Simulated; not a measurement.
**BaNd: one candidate of a structure search**

Where does this trial cell of BaNd go when cell and atoms are let free?

Method: DFT PBE, scalar-relativistic, plane waves, PAW; 4f electrons in the core of a trivalent norm-conserving potential.

### Step 1. The structure to begin with

It takes space group Fm-3m (No. 225, cubic). The conventional cell has a = 6.528 Å, b = 6.528 Å, c = 6.528 Å, α = 90.00°, β = 90.00°, γ = 90.00°. Ba (site symmetry m-3m) is surrounded by 6 Nd at 3.26 Å. Nd (site symmetry m-3m) is surrounded by 6 Ba at 3.26 Å.

Structure file:

```xyz
2
Lattice="0.0000 3.2642 3.2642 3.2642 0.0000 3.2642 3.2642 3.2642 0.0000" Properties=species:S:1:pos:R:3 pbc="T T T"
Ba    0.0000    0.0000    0.0000
Nd    3.2642    3.2642    3.2642
```

A structure generator made this guess: random cell by space group and Wyckoff sites (Fm-3m, No. 225). The dimensions are guesses.

### Step 2. The guess as it stands, on a coarse mesh

Input file input.yaml:

```yaml
crystal:
  lattice:
    - [0.0, 3.26416397, 3.26416397]
    - [3.26416397, 0.0, 3.26416397]
    - [3.26416397, 3.26416397, 0.0]
  atoms:
    - { symbol: Ba, position: [0.0, 0.0, 0.0] }
    - { symbol: Nd, position: [0.5, 0.5, 0.5] }
basis:
  ecutwfc: 660
kpoints:
  mp_grid: { grid: [4, 4, 4] }
hamiltonian:
  xc: pbe
  pseudopotentials:
    kind: paw
    paw: { Nd: "pseudopotentials/pbe/nc/lanthanide_3plus/Nd.nc.paw" }
scf:
  occupations: { method: gaussian, width: 0.1 }
  lower_state_search: "off"
output:
  forces: true
  stress: true
  eigenvalues: true
```

Launch:

```
> dft run input.yaml --threads 1 --pin off --max-ram 2560MiB --backend cpu --events-out ev --progress --plain --runs-dir out
```

Standard output (excerpt; [...] marks lines left out):

```text
[...]
SCF converged after 7 iterations
Free energy (F): -6987.679874 eV
[...]
E sigma→0 (E₀):  -6987.672169 eV
Entropy (-TS):   -0.015410 eV (-7.705 meV/atom)
Fermi energy:    11.145928 eV
[...]
--- Forces (eV/Å), atoms counted from 1 ---
  atom   1  Ba    -0.00000000    -0.00000000    -0.00000000
  atom   2  Nd     0.00000000     0.00000000     0.00000000
[...]
--- Stress (GPa, compression-positive) ---
        7.070532       0.000000       0.000000
       -0.000000       7.070532      -0.000000
        0.000000      -0.000000       7.070532
  P = ⅓ Tr σ = 7.0705 GPa (70.705 kbar)
--- Band table (eV; the first three rows and the last of 8) ---
  k-point 0: bands = ["-27.3697", "-16.7244", "-8.5423", "-8.5423", "-8.5423", "-1.8707", "-1.8707", "-1.8707", "8.2690", "10.1290", "10.1290", "10.1290", "10.2367", "10.2367", "15.2666"]
[...]
```

Run time: 1.5 s. Hardware: 1 thread of Arm Neoverse V1, shared host; peak memory 0.31 GiB.

The probe gives pressure 7.1 GPa, largest force 0.00 eV/Å, gap on this mesh none (metal). A cheap, loose relaxation comes first.

### Step 3. Rough relaxation on the coarse mesh

input.yaml, as its differences from that of step 2:

```diff
@@ -24 +24,6 @@
   eigenvalues: true
+relax:
+  adjacent_minimum: "off"
+  f_tol: 0.04
+  max_steps: 70
+  cell: { stress_tol: 0.4 }
```

Launch:

```
> dft run input.yaml --threads 1 --pin off --max-ram 2560MiB --backend cpu --events-out ev --progress --plain --runs-dir out
```

Standard output:

```text
Warning: RAYON_NUM_THREADS=1 ignored (pool sized by the plan → 1); use --threads N
Nd: read from a norm-conserving record beside PAW files; such a site has no one-centre terms, and under a hybrid no exact exchange with its core (scaled_semilocal), whatever hamiltonian.pseudopotentials.frozen_core_exchange says
Engine: dft, aarch64-unknown-linux-gnu
Pseudopotentials: kind: paw
Pseudopotential: Ba, paw, valence charge 10, recommended cutoff 420 eV (normal), Ba.paw
Pseudopotential: Nd, nc, valence charge 11, recommended cutoff 653.07327 eV (normal), <dir>
Functional definition: PBE
  parameter kappa = 0.804
  parameter beta = 0.06672455060314922
  exchange = pbe_x(kappa = kappa, mu = beta*pi^2/3)
  correlation = pbe_c(beta = beta)
Crystal: 2 atoms, lattice volume = 69.558 Å³
Basis set: ecut = 660 eV, 2733 PW (Γ), exchange–correlation on 80×80×80 points (8 copies of the dense FFT grid, shifted against one another)
Bands: 15, of which v1, the nominal top of the filled ones, is band 11 counted from 1 (10 counted from 0)
Symmetry: 48 space group operations
Space group: Fm-3m (ITA 225), of the structure as read, at distance tolerance 4.1e-5 Å
k-points: 8 of 64
Non-local potential: Ba, projectors of the file, l = 0: 3, l = 1: 2, l = 2: 2, l = 3: 2
Non-local potential: Nd, projectors of the file, l = 0: 2, l = 1: 2, l = 2: 2, l = 3: 1
PAW form: soft (Blöchl's): semilocal exchange-correlation on the pseudo side does not see the compensation charge
PAW one-centre angular grid: Ba, 194 points (default); XC on 64 Gauss nodes
Initial density: superposition of atomic densities (chi_scale 0.1, normalization cell, long waves kept (reshape's long-wave potential 0.00 eV rms))
Initial wavefunctions: pseudopotential atomic-orbital guess
Functional: x = pbe(κ = 0.804, μ = 0.2195149727645171), c = pbe(β = 0.06672455060314922)
SCF iter   1: F=—  HF=-6987.787670 eV  |F-HF|=—  |Δ(HF+E_count)|=         —  Δρ=1.60e-2  dr2=2.72e-1  ethr=3.10e-3  ⟨swp⟩=6.2  Hψ=739  notcnv=0
preconditioner: auto → none  [insulator: Δε(μ)=0.317 eV  Ē_g=9.352 eV  σ=0.100 eV  W_gap=0.54  n_scr=14 (ndim 8)  ℏωp=14.8 eV  f_vac=0.000  D(μ)=3.00/eV (n_scr^D=26)  ε∞_Penn≈3.5]
SCF iter   2: F=—  HF=-6987.681362 eV  |F-HF|=—  |Δ(HF+E_count)|=   1.06e-1  Δρ=4.95e-3  dr2=1.22e-2  ethr=1.30e-3  ⟨swp⟩=2.9  Hψ=304  notcnv=0  defer=2
SCF iter   3: F=—  HF=-6987.679558 eV  |F-HF|=—  |Δ(HF+E_count)|=   1.80e-3  Δρ=1.87e-3  dr2=1.31e-3  ethr=5.79e-5  ⟨swp⟩=2.1  Hψ=207  notcnv=0  defer=2
SCF iter   4: F=—  HF=-6987.679812 eV  |F-HF|=—  |Δ(HF+E_count)|=   2.55e-4  Δρ=5.78e-4  dr2=1.19e-4  ethr=6.22e-6  ⟨swp⟩=2.2  Hψ=203  notcnv=0  defer=2
SCF iter   5: F=—  HF=-6987.679872 eV  |F-HF|=—  |Δ(HF+E_count)|=   5.96e-5  Δρ=3.00e-5  dr2=6.58e-7  ethr=5.68e-7  ⟨swp⟩=2.6  Hψ=187  notcnv=0  defer=2
SCF iter   6: F=—  HF=-6987.679874 eV  |F-HF|=—  |Δ(HF+E_count)|=   2.37e-6  Δρ=4.34e-6  dr2=1.23e-8  ethr=4.76e-10  ⟨swp⟩=8.0  Hψ=737  notcnv=0
SCF iter   7: F=-6987.679874 eV  HF=-6987.679874 eV  |F-HF|=4.55e-12  |Δ(HF+E_count)|=   2.42e-9  Δρ=3.38e-7  dr2=7.58e-11  ethr=5.87e-11  ⟨swp⟩=2.5  Hψ=442  notcnv=0
SCF 1 converged in 7 iterations: F = -6987.679874 eV  dr2 = 7.58e-11
relax step   1: F+E_penalty+E_count = -6987.67987423 eV  Δ(F+E_penalty+E_count) = +0.000e0 eV  max|allowed force component| = 7.126e-29 eV/Å  Δτ_max = 0.0000 Å  P = +7.071 GPa  Ω = 69.558 Å³  (7 SCF iters, dr2 threshold 1.00e-7 eV, accepted)
Crystal: 2 atoms, lattice volume = 80.235 Å³
Basis set: ecut = 660 eV, 3119 PW (Γ), exchange–correlation on 80×80×80 points (8 copies of the dense FFT grid, shifted against one another)
Initial density: handed on by an earlier stage of this run
Initial wavefunctions: those handed on with the density
iter 1 solved again at ethr=1.37e-4 eV; its pass at ethr=3.10e-3 eV (dr2=2.87e-2 eV) is discarded
SCF iter   1: F=—  HF=-6987.993308 eV  |F-HF|=—  |Δ(HF+E_count)|=         —  Δρ=4.73e-3  dr2=2.77e-2  ethr=1.37e-4  ⟨swp⟩=1.0  Hψ=928  notcnv=0
preconditioner: auto → none  [insulator: Δε(μ)=0.130 eV  Ē_g=9.043 eV  σ=0.100 eV  W_gap=0.64  n_scr=14 (ndim 8)  ℏωp=13.7 eV  f_vac=0.000  D(μ)=4.33/eV (n_scr^D=50)  ε∞_Penn≈3.3]
SCF iter   2: F=—  HF=-6987.981268 eV  |F-HF|=—  |Δ(HF+E_count)|=   1.20e-2  Δρ=1.47e-3  dr2=1.44e-3  ethr=1.32e-4  ⟨swp⟩=2.0  Hψ=202  notcnv=0
SCF iter   3: F=—  HF=-6987.980964 eV  |F-HF|=—  |Δ(HF+E_count)|=   3.04e-4  Δρ=4.92e-4  dr2=1.90e-4  ethr=6.87e-6  ⟨swp⟩=2.0  Hψ=210  notcnv=0
SCF iter   4: F=—  HF=-6987.980956 eV  |F-HF|=—  |Δ(HF+E_count)|=   7.91e-6  Δρ=1.93e-4  dr2=1.84e-5  ethr=9.02e-7  ⟨swp⟩=2.0  Hψ=147  notcnv=0
SCF iter   5: F=—  HF=-6987.980963 eV  |F-HF|=—  |Δ(HF+E_count)|=   7.04e-6  Δρ=3.49e-5  dr2=8.11e-7  ethr=8.75e-8  ⟨swp⟩=2.9  Hψ=218  notcnv=0
SCF iter   6: F=-6987.980963 eV  HF=-6987.980963 eV  |F-HF|=3.80e-9  |Δ(HF+E_count)|=   2.87e-7  Δρ=3.28e-6  dr2=6.83e-9  ethr=9.52e-10  ⟨swp⟩=6.9  Hψ=728  notcnv=0
SCF 2 converged in 6 iterations: F = -6987.980963 eV  dr2 = 6.83e-9
relax step   2: F+E_penalty+E_count = -6987.98096335 eV  Δ(F+E_penalty+E_count) = -3.011e-1 eV  max|allowed force component| = 5.456e-30 eV/Å  Δτ_max = 0.0000 Å  P = +2.532 GPa  Ω = 80.235 Å³  energy of the carried Pulay correction = -1.347e-4 eV  (6 SCF iters, dr2 threshold 2.00e-7 eV, accepted)
Crystal: 2 atoms, lattice volume = 87.729 Å³
Basis set: ecut = 660 eV, 3383 PW (Γ), exchange–correlation on 80×80×80 points (8 copies of the dense FFT grid, shifted against one another)
iter 1 solved again at ethr=4.48e-5 eV; its pass at ethr=3.10e-3 eV (dr2=9.40e-3 eV) is discarded
SCF iter   1: F=—  HF=-6988.059304 eV  |F-HF|=—  |Δ(HF+E_count)|=         —  Δρ=2.81e-3  dr2=9.51e-3  ethr=4.48e-5  ⟨swp⟩=2.4  Hψ=929  notcnv=0
preconditioner: auto → Kerker (q_TF=auto, 2.150 Å⁻¹)  [metal: Δε(μ)=0.042 eV  Ē_g=2.013 eV  σ=0.100 eV  W_gap=0.23  n_scr=14 (ndim 8)  ℏωp=8.9 eV  f_vac=0.000  D(μ)=5.85/eV (n_scr^D=58)]
SCF iter   2: F=—  HF=-6988.057184 eV  |F-HF|=—  |Δ(HF+E_count)|=   2.12e-3  Δρ=1.66e-3  dr2=3.75e-3  ethr=4.48e-5  ⟨swp⟩=1.1  Hψ=121  notcnv=0
SCF iter   3: F=—  HF=-6988.055929 eV  |F-HF|=—  |Δ(HF+E_count)|=   1.25e-3  Δρ=3.04e-4  dr2=5.81e-5  ethr=1.79e-5  ⟨swp⟩=2.2  Hψ=210  notcnv=0
SCF iter   4: F=—  HF=-6988.055921 eV  |F-HF|=—  |Δ(HF+E_count)|=   7.58e-6  Δρ=1.22e-4  dr2=2.09e-5  ethr=2.77e-7  ⟨swp⟩=2.0  Hψ=211  notcnv=0
SCF iter   5: F=—  HF=-6988.055913 eV  |F-HF|=—  |Δ(HF+E_count)|=   8.40e-6  Δρ=2.59e-5  dr2=1.03e-6  ethr=9.97e-8  ⟨swp⟩=3.0  Hψ=223  notcnv=0
SCF iter   6: F=-6988.055912 eV  HF=-6988.055912 eV  |F-HF|=6.02e-9  |Δ(HF+E_count)|=   2.05e-7  Δρ=4.35e-6  dr2=1.70e-8  ethr=9.52e-10  ⟨swp⟩=6.8  Hψ=669  notcnv=0
SCF 3 converged in 6 iterations: F = -6988.055912 eV  dr2 = 1.70e-8
relax step   3: F+E_penalty+E_count = -6988.05591243 eV  Δ(F+E_penalty+E_count) = -7.495e-2 eV  max|allowed force component| = 1.088e-29 eV/Å  Δτ_max = 0.0000 Å  P = +0.813 GPa  Ω = 87.729 Å³  energy of the carried Pulay correction = -2.184e-4 eV  (6 SCF iters, dr2 threshold 2.00e-7 eV, accepted)
Crystal: 2 atoms, lattice volume = 91.778 Å³
Basis set: ecut = 660 eV, 3527 PW (Γ), exchange–correlation on 80×80×80 points (8 copies of the dense FFT grid, shifted against one another)
iter 1 solved again at ethr=8.67e-6 eV; its pass at ethr=3.10e-3 eV (dr2=1.82e-3 eV) is discarded
SCF iter   1: F=—  HF=-6988.068213 eV  |F-HF|=—  |Δ(HF+E_count)|=         —  Δρ=1.41e-3  dr2=2.21e-3  ethr=8.67e-6  ⟨swp⟩=2.1  Hψ=906  notcnv=0
preconditioner: auto → Kerker (q_TF=auto, 2.134 Å⁻¹)  [metal: Δε(μ)=0.064 eV  Ē_g=1.945 eV  σ=0.100 eV  W_gap=0.32  n_scr=14 (ndim 8)  ℏωp=8.7 eV  f_vac=0.000  D(μ)=5.94/eV (n_scr^D=58)]
SCF iter   2: F=—  HF=-6988.067832 eV  |F-HF|=—  |Δ(HF+E_count)|=   3.81e-4  Δρ=8.11e-4  dr2=8.01e-4  ethr=8.67e-6  ⟨swp⟩=1.8  Hψ=170  notcnv=0
SCF iter   3: F=—  HF=-6988.067625 eV  |F-HF|=—  |Δ(HF+E_count)|=   2.07e-4  Δρ=1.01e-4  dr2=1.21e-5  ethr=3.81e-6  ⟨swp⟩=3.2  Hψ=208  notcnv=0
SCF iter   4: F=—  HF=-6988.067624 eV  |F-HF|=—  |Δ(HF+E_count)|=   1.16e-6  Δρ=2.86e-5  dr2=1.29e-6  ethr=5.76e-8  ⟨swp⟩=2.5  Hψ=204  notcnv=0
SCF iter   5: F=-6988.067623 eV  HF=-6988.067623 eV  |F-HF|=2.08e-9  |Δ(HF+E_count)|=   1.66e-7  Δρ=8.88e-6  dr2=1.12e-7  ethr=9.52e-10  ⟨swp⟩=6.8  Hψ=650  notcnv=0
SCF 4 converged in 5 iterations: F = -6988.067623 eV  dr2 = 1.12e-7
relax step   4: F+E_penalty+E_count = -6988.06762346 eV  Δ(F+E_penalty+E_count) = -1.171e-2 eV  max|allowed force component| = 9.499e-30 eV/Å  Δτ_max = 0.0000 Å  P = +0.131 GPa  Ω = 91.778 Å³  energy of the carried Pulay correction = -2.605e-4 eV  (5 SCF iters, dr2 threshold 2.00e-7 eV, accepted)
Basis set: ecut = 660 eV, 3527 PW (Γ), exchange–correlation on 90×90×90 points (8 copies of the dense FFT grid, shifted against one another)
Initial wavefunctions: pseudopotential atomic-orbital guess (no wavefunctions were taken with the density)
iter 1 solved again at ethr=2.27e-7 eV; its pass at ethr=3.10e-3 eV (dr2=4.76e-5 eV) is discarded
SCF iter   1: F=—  HF=-6988.070715 eV  |F-HF|=—  |Δ(HF+E_count)|=         —  Δρ=2.10e-4  dr2=3.75e-6  ethr=2.27e-7  ⟨swp⟩=3.8  Hψ=1139  notcnv=0
preconditioner: auto → Kerker (q_TF=auto, 2.134 Å⁻¹)  [metal: Δε(μ)=0.065 eV  Ē_g=1.952 eV  σ=0.100 eV  W_gap=0.33  n_scr=14 (ndim 8)  ℏωp=8.7 eV  f_vac=0.000  D(μ)=5.91/eV (n_scr^D=58)]
SCF iter   2: F=—  HF=-6988.070729 eV  |F-HF|=—  |Δ(HF+E_count)|=   1.36e-5  Δρ=1.10e-4  dr2=1.02e-6  ethr=1.79e-8  ⟨swp⟩=2.6  Hψ=198  notcnv=0
SCF iter   3: F=—  HF=-6988.070767 eV  |F-HF|=—  |Δ(HF+E_count)|=   3.79e-5  Δρ=3.19e-6  dr2=1.01e-8  ethr=4.86e-9  ⟨swp⟩=2.0  Hψ=208  notcnv=0
SCF iter   4: F=—  HF=-6988.070767 eV  |F-HF|=—  |Δ(HF+E_count)|=  5.77e-10  Δρ=1.21e-6  dr2=1.47e-9  ethr=6.10e-12  ⟨swp⟩=6.1  Hψ=584  notcnv=0
SCF iter   5: F=-6988.070767 eV  HF=-6988.070767 eV  |F-HF|=1.09e-11  |Δ(HF+E_count)|=  5.28e-11  Δρ=2.46e-7  dr2=2.16e-11  ethr=6.10e-12  ⟨swp⟩=4.2  Hψ=424  notcnv=0
SCF 5 converged in 5 iterations: F = -6988.070767 eV  dr2 = 2.16e-11
relax step   5: F+E_penalty+E_count = -6988.07076653 eV  Δ(F+E_penalty+E_count) = -3.143e-3 eV  max|allowed force component| = 1.111e-29 eV/Å  Δτ_max = 0.0000 Å  P = +0.216 GPa  Ω = 91.778 Å³  stress off target by 2.16e-1 GPa  SCF on the basis re-selected at this cell (its energy is not comparable with the rows above)  (5 SCF iters)
basis re-selected at this cell: Δ(F+E_penalty+E_count) = -3.143e-3 eV, ΔP = +0.084 GPa vs the last step (what re-selecting the basis moved, of the pressure what is left beyond the Pulay correction that the steps carried, after the strain that the cell walked since its last selection, with what the two solves' SCF thresholds leave and, on support functions, any second-order correction that the steps lacked; it is no measure of the basis error at this ecutwfc). The dense FFT grid was sized anew with the basis: this SCF ran on 45×45×45 points, the steps before it on 40×40×40, so part of this shift can come from that change (see relax.cell in the input reference). This SCF's stress stands 2.16e-1 GPa from its target on what of the cell is left free (relax.cell.stress_tol is 4.00e-1 GPa) and its largest allowed force component is 1.11e-29 eV/Å (relax.f_tol is 4.00e-2 eV/Å): within both
SCF converged after 5 iterations
Free energy (F): -6988.070767 eV
Harris-Foulkes:  -6988.070767 eV  (|F-HF|=1.09e-11)
Internal energy: -6988.041238 eV  (E = F + TS)
E sigma→0 (E₀):  -6988.056002 eV
Entropy (-TS):   -0.029529 eV (-14.764 meV/atom)
Fermi energy:    8.054770 eV
--- Per-component energies (eV) ---
  E_band       = -170.110231
  E_kinetic    = 407.679318
  E_local      = -859.299549  (includes V_loc(G=0)·N_el)
  E_nonlocal   = 109.765746
  E_hartree    = 260.323471
  E_xc         = -420.557587
  E_vxc        = -312.979235  (∫ρ·V_xc dr)
  E_paw        = -5226.047352  (= ΣΔE_a)
  E_vpaw       = -35.923409  (= ΣTr[D̂ρ^β])
  E_aug_tail   = -0.000000  (compensation charges beyond the density's cutoff)
  E_ewald      = -1259.905285
  E_smearing   = -0.029529  (= −TS)
  E_closure    = -0.000000  (closes the sum)
  Σ components = -6988.070767   (vs F -6988.070767, Δ=0.00e0)
--- Forces (eV/Å), atoms counted from 1 ---
  atom   1  Ba    -0.00000000     0.00000000    -0.00000000
  atom   2  Nd     0.00000000    -0.00000000     0.00000000
  max |Σ_I F_I| component: 2.01e-29 eV/Å
--- Stress (GPa, compression-positive) ---
        0.215542      -0.000000      -0.000000
       -0.000000       0.215542       0.000000
       -0.000000       0.000000       0.215542
  P = ⅓ Tr σ = 0.2155 GPa (2.155 kbar)
--- Band table (eV; the first three rows and the last of 8) ---
  k-point 0: bands = ["-30.9004", "-20.0805", "-11.9785", "-11.9785", "-11.9785", "-5.2869", "-5.2869", "-5.2869", "5.0228", "7.5032", "7.5032", "7.5032", "7.5051", "7.5051", "12.2012"]
  k-point 1: bands = ["-30.8995", "-20.0804", "-11.9823", "-11.9778", "-11.9778", "-5.3921", "-5.3303", "-5.3303", "5.8955", "7.4675", "8.0519", "8.0519", "8.1170", "8.1170", "11.6249"]
  k-point 2: bands = ["-30.8986", "-20.0803", "-11.9860", "-11.9771", "-11.9771", "-5.4923", "-5.3730", "-5.3730", "7.3903", "7.4328", "8.9432", "8.9432", "9.7346", "9.7346", "9.8032"]
  k-point 7: bands = ["-30.8981", "-20.0748", "-12.0161", "-12.0161", "-11.9784", "-5.4026", "-5.3521", "-5.3521", "7.4422", "7.4422", "7.8025", "8.0119", "9.4155", "10.0373", "10.0857"]
--- Relaxed structure (4 steps of the walk, 4 accepted, 1 SCFs on fresh bases) ---
  F+E_penalty+E_count = -6988.07076653 eV   max|allowed force component| = 1.111e-29 eV/Å   (the final SCF, on the basis selected at the relaxed cell)
  cell:  # Å, volume = 91.7784 Å³
    - [-3.960059451816041e-33, 3.5801688503529845, 3.5801688503529845]
    - [3.5801688503529845, -1.2993198683883754e-33, 3.5801688503529845]
    - [3.5801688503529845, 3.5801688503529845, 2.995123373086439e-33]
  atoms:
    - { symbol: Ba, position: [-3.835145768893673e-34, 3.1467862719130086e-34, 1.1800448519678315e-34] }
    - { symbol: Nd, position: [0.5, 0.5, 0.5] }
```

Wall time 7.4 s (1 thread of Arm Neoverse V1, shared host); peak memory 0.35 GiB.

Step by step:

```
step  E - E(step 1) (eV/cell)  largest force component (eV/Å)  pressure (GPa)  volume (Å³)
   1                   0.0000                          0.0000            7.07        69.56
   2                  -0.3011                          0.0000            2.53        80.23
   3                  -0.3760                          0.0000            0.81        87.73
   4                  -0.3877                          0.0000            0.13        91.78
   5                  -0.3909                          0.0000            0.22        91.78
```

Step 1 is the start. Step 5 repeats the geometry before it on a plane-wave basis chosen anew for that cell, so its energy need not be comparable with the rows above.

Lengths and angles in the start's conventional setting:

|  | before | after | change |
| --- | --- | --- | --- |
| a (Å) | 6.528 | 7.160 | +9.7 % |
| b (Å) | 6.528 | 7.160 | +9.7 % |
| c (Å) | 6.528 | 7.160 | +9.7 % |
| volume (Å³/atom) | 34.78 | 45.89 | +31.9 % |
| shortest distance (Å) | 3.264 | 3.580 | +9.7 % |
| space group (0.01 Å) | Fm-3m | Fm-3m | same |

Forces and stress were held to the start's 48 operations: a distortion of lower symmetry was not tested.

(Continued in part 2 of 2.)
